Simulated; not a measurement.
# Sn5Se2S3: from a guess to a relaxed structure, part 4 of 4

Aim: relax a trial structure of Sn5Se2S3 and see where it ends.

DFT PBE, scalar-relativistic, plane waves, PAW. Earlier steps stand in the parts before.

## (5) Changed: structure, n_extra_bands 1, spin_polarized true

The input, input.yaml:

```yaml
crystal:
  lattice:
    - [2.0986312015, 1.2116452891, 17.1214928312]
    - [-2.0986312015, 1.2116452891, 17.1214928312]
    - [0.0, -2.4232905783, 17.1214928312]
  atoms:
    - { symbol: Sn, position: [0.1989063774, 0.1989063774, 0.1989063774] }
    - { symbol: Sn, position: [0.8010936226, 0.8010936226, 0.8010936226] }
    - { symbol: Sn, position: [0.3978325021, 0.3978325021, 0.3978325021] }
    - { symbol: Sn, position: [0.0, 0.0, 0.0] }
    - { symbol: Sn, position: [0.6021674979, 0.6021674979, 0.6021674979] }
    - { symbol: Se, position: [0.0994871901, 0.0994871901, 0.0994871901] }
    - { symbol: Se, position: [0.9005128099, 0.9005128099, 0.9005128099] }
    - { symbol: S, position: [0.5, 0.5, 0.5] }
    - { symbol: S, position: [0.6989369659, 0.6989369659, 0.6989369659] }
    - { symbol: S, position: [0.3010630341, 0.3010630341, 0.3010630341] }
basis:
  ecutwfc: 420
kpoints:
  mp_grid: { grid: [12, 12, 12] }
hamiltonian:
  xc: pbe
scf:
  occupations: { method: gaussian, width: 0.01 }
  n_extra_bands: 1
output:
  forces: true
  eigenvalues: true
  stress: true
magnetization:
  spin_polarized: true
```

Command:

```sh
$ dft run input.yaml --threads 4 --pin off --max-ram 8192MiB --backend cpu --events-out ev --progress --plain --runs-dir out
```

The program printed, shortened:

```text
Warning: RAYON_NUM_THREADS=4 ignored (pool sized by the plan → 4); use --threads N
[...]
scf.n_extra_bands = 1 over 60 filled bands (N_el = 120.0): the run solves 61 bands
[...]
Pseudopotentials: kind: paw
Pseudopotential: Sn, paw, valence charge 14, recommended cutoff 420 eV (normal), Sn.paw
Pseudopotential: Se, paw, valence charge 16, recommended cutoff 420 eV (normal), Se.paw
Pseudopotential: S, paw, valence charge 6, recommended cutoff 420 eV (normal), S.paw
[...]
  atom   5  Sn    -0.00000000     0.00000000    -0.00379004
  atom   6  Se    -0.00000000     0.00000000    -0.00100409
  atom   7  Se     0.00000000    -0.00000000     0.00100409
  atom   8  S      0.00000000    -0.00000000     0.00000000
[...]
--- Stress (GPa, compression-positive) ---
       -0.000688       0.000000       0.000000
        0.000000      -0.000688       0.000000
        0.000000       0.000000      -0.004717
  P = ⅓ Tr σ = -0.0020 GPa (-0.020 kbar)
--- Band table (eV; the first three rows and the last of 378) ---
[...]
```

Run time: 5.4 min. Hardware: 4 threads of Intel Xeon at 2.50GHz (Skylake/Cascade Lake), shared host; peak memory 3.6 GiB.

| run | ending | energy change | pressure (GPa) | gap (eV) | force (eV/Å) | cycles | time |
| --- | --- | --- | --- | --- | --- | --- | --- |
| step 4 | converged | 0 | 0.0 | 0.24 | 0.00 | - | 13 min |
| variant | converged | 0.0 meV/atom | 0.0 | 0.24 | 0.00 | 12 | 5.4 min |


## (6) Outcome

The summary covers parts 1 to 4. Changes of volume or cell count from the first structure of part 1.

```
                              quantity                                                                        value
symmetry at the end (tolerance 0.02 Å)                                                   space group R-3m (No. 166)
                     conventional cell  a = 4.197 Å, b = 4.197 Å, c = 51.364 Å, α = 90.00°, β = 90.00°, γ = 120.00°
                                volume                                                                26.12 Å³/atom
     energy over the elements, grey Sn                                                                -0.42 eV/atom
                       gap on the mesh                                                                      0.24 eV
```

**Reading.** The space group R-3m (No. 166) is kept, and the volume per atom shrinks by 2.4 % from the first guess. A negative formation energy is needed for stability but isn't enough; other structures and compounds were not set against it here. No finished test with a distortion of lower symmetry is shown, so the end may be a saddle point.

Spin-orbit coupling is left out, though the cell holds Sn; it can move the gap.
